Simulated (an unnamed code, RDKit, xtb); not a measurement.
**C7H14O: which of the isomers drawn lies lowest?**

Which of a sample of isomers of C7H14O is the most stable in the gas at 298.15 K, and what are its properties? The sample is small against all isomers, and the most stable one of this formula need not be in it.

The funnel: GFN2-xTB relaxations, single points with a density functional, relaxations at B3LYP-D3(BJ)/def2-SVP, harmonic vibrations (at GFN2-xTB), and a last energy at a higher level. All values are calculated.

### 1 Drawing up candidates

Isomers were taken from a list of plausible structures; this is a sample, not all of them. That gives 14 candidates.

| label | SMILES | spin |
| --- | --- | --- |
| c009 | CCCC(=O)CCC | singlet |
| c028 | CCCCCCC=O | singlet |
| c062 | C/C=C/[C@H](C)OCC | singlet |
| c097 | CCCCC(=O)CC | singlet |
| c127 | C[C@@H]1CCC[C@H](O)C1 | singlet |
| c181 | C[C@H]1CC[C@H](O)CC1 | singlet |
| c402 | C[C@H]1CC[C@@H](O)CC1 | singlet |
| c429 | C[C@@H]1CCC[C@@H](O)C1 | singlet |
| c430 | C=C[C@H](C)CCCO | singlet |
| c535 | C=COCCC(C)C | singlet |
| c572 | CCCOC=C(C)C | singlet |
| c660 | CCC(=O)C(C)(C)C | singlet |
| c713 | C=CC[C@H](O)CCC | singlet |
| c929 | C[C@@H]1CCCCCO1 | singlet |

Candidates are built by distance geometry, with a force field where one applies, in up to four conformers (letters a to d).

### 2 Cheap relaxation of all starts

All 54 starts are relaxed the same way. One of them, c127a (taken from a list of plausible isomers, embedded by distance geometry and MMFF94), in full:

The input, start.xyz:

```xyz
22
c127a
C     -1.562498     0.494089    -0.713968
C     -0.047842     0.493443    -0.344585
C      0.722129     0.095992    -1.565925
C      2.267140     0.044968    -1.311219
C      2.563638    -0.890975    -0.120839
C      1.730003    -0.489791     1.135388
C      0.266490    -0.370179     0.844065
O      1.989850    -1.437376     2.164007
H     -1.899150    -0.528549    -0.967000
H     -2.157831     0.839523     0.171198
H     -1.777087     1.158382    -1.484255
H      0.200542     1.514360    -0.109749
H      0.413817    -0.924183    -1.952128
H      0.592833     0.779451    -2.448791
H      2.759994    -0.370760    -2.172853
H      2.592795     0.997059    -1.061050
H      3.578102    -0.870253     0.103730
H      2.319881    -1.904424    -0.372959
H      2.081366     0.484643     1.503159
H      1.454677    -1.135360     2.944520
H     -0.326962    -0.081448     1.724265
H     -0.151322    -1.400994     0.641339
```

Started as:

```bash
$ xtb start.xyz --gfn 2 --opt
```

Output (excerpt; [...] marks lines left out):

```text
* xtb version 6.7.1
[...]
          :  # basis functions                  46          :
[...]
          :  # electrons                        48          :
[...]
          :  Hamiltonian                  GFN2-xTB          :
[...]
          :  net charge                          0          :
          :  unpaired electrons                  0          :
[...]
   *** convergence criteria satisfied after 9 iterations ***
[...]
   *** GEOMETRY OPTIMIZATION CONVERGED AFTER 8 ITERATIONS ***
[...]
   *** convergence criteria satisfied after 3 iterations ***
[...]
         ::                     SUMMARY                     ::
         :::::::::::::::::::::::::::::::::::::::::::::::::::::
         :: total energy             -26.214793203673 Eh    ::
         :: gradient norm              0.000267831291 Eh/a0 ::
         :: HOMO-LUMO gap             11.778567218705 eV    ::
         ::.................................................::
         :: SCC energy               -26.548586844320 Eh    ::
         :: -> isotropic ES            0.028293028387 Eh    ::
         :: -> anisotropic ES          0.005377304511 Eh    ::
         :: -> anisotropic XC          0.009649730112 Eh    ::
         :: -> dispersion             -0.015284236651 Eh    ::
         :: repulsion energy           0.333793640647 Eh    ::
         :: add. restraining           0.000000000000 Eh    ::
         :: total charge               0.000000000000 e     ::
         :::::::::::::::::::::::::::::::::::::::::::::::::::::
[...]
        24        2.0000           -0.4000501             -10.8859 (HOMO)
        25                          0.0328043               0.8926 (LUMO)
[...]
     #   Z          covCN         q      C6AA      α(0)
     1   6 C        3.755    -0.107    22.593     6.777
     2   6 C        3.854    -0.014    20.797     6.486
     3   6 C        3.809    -0.064    21.718     6.634
     4   6 C        3.805    -0.059    21.640     6.622
     5   6 C        3.807    -0.065    21.741     6.638
     6   6 C        3.728     0.121    18.706     6.175
     7   6 C        3.808    -0.074    21.905     6.662
     8   8 O        1.656    -0.450    21.840     6.309
     9   1 H        0.925     0.036     2.498     2.471
    10   1 H        0.925     0.034     2.525     2.485
    11   1 H        0.925     0.036     2.509     2.477
    12   1 H        0.924     0.027     2.635     2.539
    13   1 H        0.924     0.037     2.489     2.467
    14   1 H        0.924     0.031     2.567     2.506
[...]
molecular dipole:
                 x           y           z       tot (Debye)
 q only:       -0.391       0.313      -0.155
   full:       -0.548       0.473      -0.036       1.843
molecular quadrupole (traceless):
[...]
          | TOTAL ENERGY              -26.214793203673 Eh   |
          | GRADIENT NORM               0.000267831291 Eh/α |
          | HOMO-LUMO GAP              11.778567218705 eV   |
           -------------------------------------------------
[...]
```

### 3 The minima found

54 of the 54 relaxations converged. 54 distinct structures remain, the lowest 22 here:

| label | start | SMILES after | spin | energy (kcal/mol) |
| --- | --- | --- | --- | --- |
| c127a | drawn | C[C@@H]1CCC[C@H](O)C1 | singlet | 0.0 |
| c181a | drawn | C[C@H]1CC[C@H](O)CC1 | singlet | 0.0 |
| c429a | drawn | C[C@@H]1CCC[C@@H](O)C1 | singlet | 0.6 |
| c402a | drawn | C[C@H]1CC[C@@H](O)CC1 | singlet | 0.8 |
| c181b | drawn | C[C@H]1CC[C@H](O)CC1 | singlet | 1.2 |
| c402b | drawn | C[C@H]1CC[C@@H](O)CC1 | singlet | 1.4 |
| c429b | drawn | C[C@@H]1CCC[C@@H](O)C1 | singlet | 1.5 |
| c127b | drawn | C[C@@H]1CCC[C@H](O)C1 | singlet | 2.3 |
| c402d | drawn | C[C@H]1CC[C@@H](O)CC1 | singlet | 4.9 |
| c181c | drawn | C[C@H]1CC[C@H](O)CC1 | singlet | 4.9 |
| c127c | drawn | C[C@@H]1CCC[C@H](O)C1 | singlet | 4.9 |
| c402c | drawn | C[C@H]1CC[C@@H](O)CC1 | singlet | 5.2 |
| c429c | drawn | C[C@@H]1CCC[C@@H](O)C1 | singlet | 5.2 |
| c429d | drawn | C[C@@H]1CCC[C@@H](O)C1 | singlet | 5.2 |
| c127d | drawn | C[C@@H]1CCC[C@H](O)C1 | singlet | 6.1 |
| c181d | drawn | C[C@H]1CC[C@H](O)CC1 | singlet | 6.4 |
| c929a | drawn | C[C@@H]1CCCCCO1 | singlet | 7.5 |
| c929b | drawn | C[C@@H]1CCCCCO1 | singlet | 9.5 |
| c929c | drawn | C[C@@H]1CCCCCO1 | singlet | 9.6 |
| c929d | drawn | C[C@@H]1CCCCCO1 | singlet | 12.0 |
| c660a | drawn | CCC(=O)C(C)(C)C | singlet | 13.8 |
| c660b | drawn | CCC(=O)C(C)(C)C | singlet | 15.2 |

### 4 Second filter: single points

A choice of the minima (the low ones first, few conformers of a pattern, up to a cap) and the lowest that fell apart get a single point at r2SCAN-D4/def2-SVP on the tight-binding geometry, and one at HF/STO-3G for comparison. The lowest singlets are also tried as triplets at the same geometry (label ending in t). Within 60 kcal/mol but not screened, among others: c402d, c181c, c127c, c402c, c429c, c429d, c127d, c181d, c929c, c929d and 28 more. The first, c127a:

The input, input.yaml:

```yaml
basis:
  gaussian: {orbitals: def2-SVP}
crystal:
  periodic: [false, false, false]
  atoms:
    - {symbol: C, position_ang: [-1.557382, 0.514790, -0.678314]}
    - {symbol: C, position_ang: [-0.062793, 0.494293, -0.369649]}
    - {symbol: C, position_ang: [0.743496, 0.052553, -1.591420]}
    - {symbol: C, position_ang: [2.236695, 0.028144, -1.278545]}
    - {symbol: C, position_ang: [2.524082, -0.898441, -0.103211]}
    - {symbol: C, position_ang: [1.730633, -0.465760, 1.127163]}
    - {symbol: C, position_ang: [0.234155, -0.437580, 0.805562]}
    - {symbol: O, position_ang: [2.026027, -1.375143, 2.169507]}
    - {symbol: H, position_ang: [-1.901765, -0.479948, -0.953098]}
    - {symbol: H, position_ang: [-2.124495, 0.846578, 0.188596]}
    - {symbol: H, position_ang: [-1.767044, 1.190287, -1.504507]}
    - {symbol: H, position_ang: [0.251911, 1.508166, -0.094888]}
    - {symbol: H, position_ang: [0.419925, -0.946390, -1.892280]}
    - {symbol: H, position_ang: [0.550180, 0.732006, -2.424274]}
    - {symbol: H, position_ang: [2.794754, -0.306822, -2.154537]}
    - {symbol: H, position_ang: [2.572187, 1.038908, -1.033957]}
    - {symbol: H, position_ang: [3.586769, -0.897533, 0.141326]}
    - {symbol: H, position_ang: [2.238997, -1.922320, -0.350471]}
    - {symbol: H, position_ang: [2.051657, 0.548717, 1.423137]}
    - {symbol: H, position_ang: [1.475413, -1.163772, 2.931067]}
    - {symbol: H, position_ang: [-0.324673, -0.110512, 1.688050]}
    - {symbol: H, position_ang: [-0.088166, -1.452603, 0.561094]}
scf: {lower_state_search: "off"}
hamiltonian: {xc: r2scan, dispersion: d4}
```

Started as:

```bash
$ dft run input.yaml --threads 4 --pin off --max-ram 8700MiB --events-out events.jsonl --progress --plain --runs-dir runs
```

Output (excerpt; [...] marks lines left out):

```text
Warning: RAYON_NUM_THREADS=4 ignored (pool sized by the plan → 4); use --threads N
Functional definition: r2SCAN
  name "r2SCAN"
[...]
2061 factors; their error is unknown
[...]
mean field -9522.34702963 eV, -349.9397988603 hartree, gradient 7.6e-6 eV, S^2 0.000000; 0 other end points of the search recorded, 0 dependent functions left out
reference -9522.34704192 eV, -349.9397993119 hartree; 32, 32 occupied and 150, 150 virtual orbitals, 2061 factors
Total energy: -9522.49398054 eV, -349.9451992066 hartree
Checks for a lower state left out: stability, starts, cluster_reference, orbital_swaps, neighbouring_geometries, increment
```

Run time: 2.8 s. Hardware: 4 threads of Intel Xeon Platinum 8488C (Sapphire Rapids), shared host; peak memory 0.28 GiB.

Relative energies in kcal/mol, each column from its lowest structure that stays in one piece:

| label | SMILES | spin | GFN2-xTB | HF/STO-3G | r2SCAN-D4/def2-SVP |
| --- | --- | --- | --- | --- | --- |
| c402a | C[C@H]1CC[C@@H](O)CC1 | singlet | 0.8 | 0.2 | 0.0 |
| c429a | C[C@@H]1CCC[C@@H](O)C1 | singlet | 0.6 | 0.2 | 0.1 |
| c181a | C[C@H]1CC[C@H](O)CC1 | singlet | 0.0 | 0.0 | 0.2 |
| c127a | C[C@@H]1CCC[C@H](O)C1 | singlet | 0.0 | 0.0 | 0.2 |
| c402b | C[C@H]1CC[C@@H](O)CC1 | singlet | 1.4 | 1.8 | 1.6 |
| c127b | C[C@@H]1CCC[C@H](O)C1 | singlet | 2.3 | 2.2 | 1.8 |
| c429b | C[C@@H]1CCC[C@@H](O)C1 | singlet | 1.5 | 1.9 | 1.9 |
| c181b | C[C@H]1CC[C@H](O)CC1 | singlet | 1.2 | 2.9 | 2.3 |
| c660a | CCC(=O)C(C)(C)C | singlet | 13.8 | 25.2 | 3.4 |
| c009a | CCCC(=O)CCC | singlet | 15.2 | 23.3 | 4.6 |
| c097b | CCCCC(=O)CC | singlet | 15.7 | 23.5 | 5.8 |
| c097a | CCCCC(=O)CC | singlet | 15.8 | 23.6 | 5.8 |
| c009d | CCCC(=O)CCC | singlet | 15.3 | 23.5 | 6.1 |
| c660b | CCC(=O)C(C)(C)C | singlet | 15.2 | 27.8 | 6.3 |
| c929a | C[C@@H]1CCCCCO1 | singlet | 7.5 | 2.6 | 11.1 |
| c929b | C[C@@H]1CCCCCO1 | singlet | 9.5 | 6.3 | 14.5 |
| c429at | C[C@@H]1CCC[C@@H](O)C1 | triplet | – | – | 158.9 |
| c402at | C[C@H]1CC[C@@H](O)CC1 | triplet | – | – | 159.6 |

### 5 Refinement at B3LYP-D3(BJ)/def2-SVP

7 candidates are relaxed at B3LYP-D3(BJ)/def2-SVP (chosen among the lowest in one piece, one conformer a pattern). The first, c402a:

The input, input.yaml:

```yaml
crystal:
  periodic: [false, false, false]
  atoms:
    - {symbol: C, position_ang: [0.218838, 0.486294, 1.532491]}
    - {symbol: C, position_ang: [-0.519604, 0.187940, 0.231124]}
    - {symbol: C, position_ang: [-0.174268, 1.220288, -0.841775]}
    - {symbol: C, position_ang: [-0.934018, 0.933329, -2.133774]}
    - {symbol: C, position_ang: [-0.613581, -0.471764, -2.655543]}
    - {symbol: C, position_ang: [-0.918771, -1.516171, -1.581321]}
    - {symbol: C, position_ang: [-0.168581, -1.205595, -0.289811]}
    - {symbol: O, position_ang: [0.746430, -0.605641, -3.017903]}
    - {symbol: H, position_ang: [-0.040538, -0.244413, 2.295325]}
    - {symbol: H, position_ang: [1.294844, 0.449463, 1.375140]}
    - {symbol: H, position_ang: [-0.040341, 1.476019, 1.902680]}
    - {symbol: H, position_ang: [-1.598637, 0.230165, 0.422685]}
    - {symbol: H, position_ang: [0.898862, 1.178659, -1.040305]}
    - {symbol: H, position_ang: [-0.415741, 2.225476, -0.489091]}
    - {symbol: H, position_ang: [-2.009236, 1.000071, -1.955133]}
    - {symbol: H, position_ang: [-0.674224, 1.675895, -2.894331]}
    - {symbol: H, position_ang: [-1.243989, -0.674591, -3.540525]}
    - {symbol: H, position_ang: [0.974307, 0.106811, -3.624532]}
    - {symbol: H, position_ang: [-0.622279, -2.497072, -1.954554]}
    - {symbol: H, position_ang: [-1.995176, -1.524958, -1.399387]}
    - {symbol: H, position_ang: [0.902719, -1.255198, -0.489529]}
    - {symbol: H, position_ang: [-0.411400, -1.958439, 0.462690]}
basis:
  gaussian:
    orbitals: def2-SVP
total_charge: 0
hamiltonian:
  xc: {name: B3LYP}
  dispersion: d3bj
scf:
  lower_state_search: "off"
relax:
  f_tol: 0.006
```

Started as:

```bash
$ dft run input.yaml --threads 4 --pin off --max-ram 8700MiB --events-out events.jsonl --progress --plain --runs-dir runs
```

Output (excerpt; [...] marks lines left out):

```text
Warning: RAYON_NUM_THREADS=4 ignored (pool sized by the plan → 4); use --threads N
[...]
Functional definition: B3LYP
  name "B3LYP"
[...]
2091 factors; integrals over basis functions are off by at most 3.3e-4 eV
[...]
mean field -9528.16432001 eV, -350.1535803387 hartree, gradient 4.9e-6 eV, S^2 0.000000; 0 other end points of the search recorded, 0 dependent functions left out
[...]
reference -9528.16458623 eV, -350.1535901221 hartree; 32, 32 occupied and 150, 150 virtual orbitals, 2091 factors
relax step   1: F+E_penalty+E_count = -9529.11720426 eV  Δ(F+E_penalty+E_count) = +0.000e0 eV  max|allowed force component| = 7.334e-1 eV/Å  Δτ_max = 0.0000 Å  (15 SCF iters, accepted)
[...]
relax step   4: F+E_penalty+E_count = -9529.17630649 eV  Δ(F+E_penalty+E_count) = -2.421e-4 eV  max|allowed force component| = 2.904e-2 eV/Å  Δτ_max = 0.0050 Å  (13 SCF iters, accepted)
[...]
Atom 13 at    -0.464676     2.244275    -0.478998 Å, force    -0.001106    -0.000923    -0.000536 eV/Å
Atom 14 at    -2.024168     1.016897    -2.000977 Å, force    -0.001659    -0.001465     0.001056 eV/Å
Atom 15 at    -0.672433     1.680556    -2.923620 Å, force     0.000465    -0.000370     0.000642 eV/Å
Atom 16 at    -1.244565    -0.681113    -3.558709 Å, force     0.001227     0.000130     0.000477 eV/Å
Atom 17 at     0.987480     0.098634    -3.624935 Å, force    -0.002229    -0.000911    -0.000076 eV/Å
Atom 18 at    -0.624956    -2.514457    -1.981759 Å, force     0.000558    -0.000100     0.000226 eV/Å
Atom 19 at    -2.006106    -1.546504    -1.431141 Å, force    -0.001858     0.001522     0.000201 eV/Å
Atom 20 at     0.897332    -1.302734    -0.451499 Å, force     0.002946     0.000333    -0.001232 eV/Å
Atom 21 at    -0.454487    -1.973317     0.476436 Å, force    -0.001056     0.000766    -0.000786 eV/Å
Dipole moment:    -0.153378     0.218989    -0.118595 e Å
Checks for a lower state left out: stability, starts, cluster_reference, orbital_swaps, neighbouring_geometries, increment
```

Wall time 16 s (4 threads of Intel Xeon Platinum 8488C (Sapphire Rapids), shared host); peak memory 0.62 GiB.

Energy change by step (eV): 0.0000, -0.0534, -0.0589, -0.0591, -0.0592.

After the run. Some bond lengths: C1–C2 1.528 Å, C2–C3 1.536 Å, C3–C4 1.531 Å, C4–C5 1.534 Å, C5–C6 1.528 Å, C2–C7 1.537 Å, C6–C7 1.532 Å, C5–O8 1.423 Å, C1–H9 1.102 Å, C1–H10 1.103 Å, C1–H11 1.102 Å, C2–H12 1.108 Å, C3–H13 1.104 Å, C3–H14 1.103 Å, C4–H15 1.104 Å, C4–H16 1.105 Å. Some angles: C1–C2–C3 111.7°, C1–C2–C7 111.7°, C3–C2–C7 110.1°, C2–C3–C4 112.0°, C3–C4–C5 111.8°, C4–C5–C6 110.7°, C4–C5–O8 111.4°, C6–C5–O8 106.9°, C5–C6–C7 111.8°, C2–C7–C6 112.3°.

### 6 Ranking at B3LYP-D3(BJ)/def2-SVP

| label | spin | r2SCAN-D4/def2-SVP (kcal/mol) | B3LYP-D3(BJ)/def2-SVP, relaxed (kcal/mol) | time |
| --- | --- | --- | --- | --- |
| c402a | singlet | 0.0 | 0.0 | 16 s |
| c429a | singlet | 0.1 | 0.1 | 20 s |
| c181a | singlet | 0.2 | 0.1 | 19 s |
| c127a | singlet | 0.2 | 0.2 | 18 s |
| c660a | singlet | 3.4 | 2.1 | 38 s |
| c009a | singlet | 4.6 | 2.4 | 36 s |
| c097b | singlet | 5.8 | 2.6 | 1.9 min |

c402a: Some bond lengths: C1–C2 1.528 Å, C2–C3 1.536 Å, C3–C4 1.531 Å, C4–C5 1.534 Å, C5–C6 1.528 Å, C2–C7 1.537 Å, C6–C7 1.532 Å, C5–O8 1.423 Å, C1–H9 1.102 Å, C1–H10 1.103 Å, C1–H11 1.102 Å, C2–H12 1.108 Å, C3–H13 1.104 Å, C3–H14 1.103 Å, C4–H15 1.104 Å, C4–H16 1.105 Å. Some angles: C1–C2–C3 111.7°, C1–C2–C7 111.7°, C3–C2–C7 110.1°, C2–C3–C4 112.0°, C3–C4–C5 111.8°, C4–C5–C6 110.7°, C4–C5–O8 111.4°, C6–C5–O8 106.9°, C5–C6–C7 111.8°, C2–C7–C6 112.3°.

c429a: Some bond lengths: C1–C2 1.528 Å, C2–C3 1.536 Å, C3–C4 1.532 Å, C4–C5 1.532 Å, C5–C6 1.528 Å, C2–C7 1.536 Å, C6–C7 1.534 Å, C6–O8 1.423 Å, C1–H9 1.104 Å, C1–H10 1.102 Å, C1–H11 1.102 Å, C2–H12 1.105 Å, C3–H13 1.107 Å, C3–H14 1.103 Å, C4–H15 1.102 Å, C4–H16 1.102 Å. Some angles: C1–C2–C3 112.0°, C1–C2–C7 111.7°, C3–C2–C7 109.9°, C2–C3–C4 112.1°, C3–C4–C5 111.4°, C4–C5–C6 111.6°, C5–C6–C7 110.9°, C5–C6–O8 106.9°, C7–C6–O8 111.4°, C2–C7–C6 112.6°.

c181a: Some bond lengths: C1–C2 1.528 Å, C2–C3 1.536 Å, C3–C4 1.531 Å, C4–C5 1.531 Å, C5–C6 1.525 Å, C2–C7 1.536 Å, C6–C7 1.530 Å, C5–O8 1.416 Å, C1–H9 1.102 Å, C1–H10 1.102 Å, C1–H11 1.103 Å, C2–H12 1.107 Å, C3–H13 1.106 Å, C3–H14 1.103 Å, C4–H15 1.104 Å, C4–H16 1.105 Å. Some angles: C1–C2–C3 111.8°, C1–C2–C7 111.8°, C3–C2–C7 110.0°, C2–C3–C4 112.0°, C3–C4–C5 111.8°, C4–C5–C6 110.6°, C4–C5–O8 112.1°, C6–C5–O8 107.6°, C5–C6–C7 111.7°, C2–C7–C6 112.3°.

c127a: Some bond lengths: C1–C2 1.528 Å, C2–C3 1.536 Å, C3–C4 1.532 Å, C4–C5 1.531 Å, C5–C6 1.524 Å, C2–C7 1.536 Å, C6–C7 1.531 Å, C6–O8 1.417 Å, C1–H9 1.103 Å, C1–H10 1.102 Å, C1–H11 1.102 Å, C2–H12 1.107 Å, C3–H13 1.106 Å, C3–H14 1.103 Å, C4–H15 1.102 Å, C4–H16 1.105 Å. Some angles: C1–C2–C3 112.0°, C1–C2–C7 111.7°, C3–C2–C7 110.0°, C2–C3–C4 112.1°, C3–C4–C5 111.5°, C4–C5–C6 111.4°, C5–C6–C7 110.8°, C5–C6–O8 107.6°, C7–C6–O8 111.9°, C2–C7–C6 112.7°.

### 7 Harmonic analysis of the finalists

The lowest few in one piece go on as finalists. In this search the thermal terms come from GFN2-xTB at its own nearest minimum. The first, c402a:

The input, start.xyz:

```xyz
22
c402a
C      0.242043     0.487936     1.541495
C     -0.504202     0.189336     0.242044
C     -0.200212     1.236326    -0.840517
C     -0.933020     0.934769    -2.150497
C     -0.616199    -0.474107    -2.668498
C     -0.915286    -1.523368    -1.598291
C     -0.189797    -1.219603    -0.284168
O      0.760015    -0.605816    -3.004750
H     -0.001437    -0.249022     2.323818
H      1.332851     0.454777     1.380241
H     -0.007888     1.488633     1.929921
H     -1.591629     0.233539     0.450157
H      0.886957     1.240932    -1.031132
H     -0.464676     2.244275    -0.478998
H     -2.024168     1.016897    -2.000977
H     -0.672433     1.680556    -2.923620
H     -1.244565    -0.681113    -3.558709
H      0.987480     0.098634    -3.624935
H     -0.624956    -2.514457    -1.981759
H     -2.006106    -1.546504    -1.431141
H      0.897332    -1.302734    -0.451499
H     -0.454487    -1.973317     0.476436
```

Started as:

```bash
$ xtb start.xyz --gfn 2 --ohess tight
```

Output (excerpt; [...] marks lines left out):

```text
* xtb version 6.7.1
[...]
          :  # basis functions                  46          :
[...]
          :  # electrons                        48          :
[...]
          :  Hamiltonian                  GFN2-xTB          :
[...]
          :  net charge                          0          :
          :  unpaired electrons                  0          :
[...]
   *** convergence criteria satisfied after 10 iterations ***
[...]
   *** GEOMETRY OPTIMIZATION CONVERGED AFTER 9 ITERATIONS ***
[...]
   *** convergence criteria satisfied after 3 iterations ***
[...]
         ::                     SUMMARY                     ::
         :::::::::::::::::::::::::::::::::::::::::::::::::::::
         :: total energy             -26.213551027482 Eh    ::
         :: gradient norm              0.000223866561 Eh/a0 ::
         :: HOMO-LUMO gap             12.086965285268 eV    ::
         ::.................................................::
         :: SCC energy               -26.547074237277 Eh    ::
         :: -> isotropic ES            0.027666628140 Eh    ::
         :: -> anisotropic ES          0.005920082256 Eh    ::
         :: -> anisotropic XC          0.009494098801 Eh    ::
         :: -> dispersion             -0.015596159544 Eh    ::
         :: repulsion energy           0.333523209795 Eh    ::
         :: add. restraining           0.000000000000 Eh    ::
         :: total charge               0.000000000000 e     ::
         :::::::::::::::::::::::::::::::::::::::::::::::::::::
[...]
        24        2.0000           -0.3976333             -10.8202 (HOMO)
        25                          0.0465545               1.2668 (LUMO)
[...]
molecular dipole:
                 x           y           z       tot (Debye)
 q only:       -0.205       0.342       0.015
   full:       -0.322       0.538      -0.147       1.638
molecular quadrupole (traceless):
[...]
          | TOTAL ENERGY              -26.213551027482 Eh   |
          | TOTAL ENTHALPY            -26.005078051363 Eh   |
          | TOTAL FREE ENERGY         -26.046604729560 Eh   |
          | GRADIENT NORM               0.000223864952 Eh/α |
[...]
```

### 8 Zero-point energy and free-energy terms

As xtb prints them, at 298.15 K, with its own treatment of low modes:

| label | SMILES | spin | lowest mode (cm⁻¹) | zero-point (kcal/mol) | G − E (kcal/mol) |
| --- | --- | --- | --- | --- | --- |
| c402a | C[C@H]1CC[C@@H](O)CC1 | singlet | 107 | 125.0 | 104.8 |
| c429a | C[C@@H]1CCC[C@@H](O)C1 | singlet | 125 | 125.0 | 104.8 |
| c181a | C[C@H]1CC[C@H](O)CC1 | singlet | 103 | 125.0 | 104.7 |
| c127a | C[C@@H]1CCC[C@H](O)C1 | singlet | 144 | 125.0 | 104.7 |
| c660a | CCC(=O)C(C)(C)C | singlet | 36 | 122.2 | 100.4 |
| c009a | CCCC(=O)CCC | singlet | 22 | 122.7 | 100.1 |
| c097b | CCCCC(=O)CC | singlet | 31 | 122.5 | 99.7 |

(Continued in part 2 of 2.)
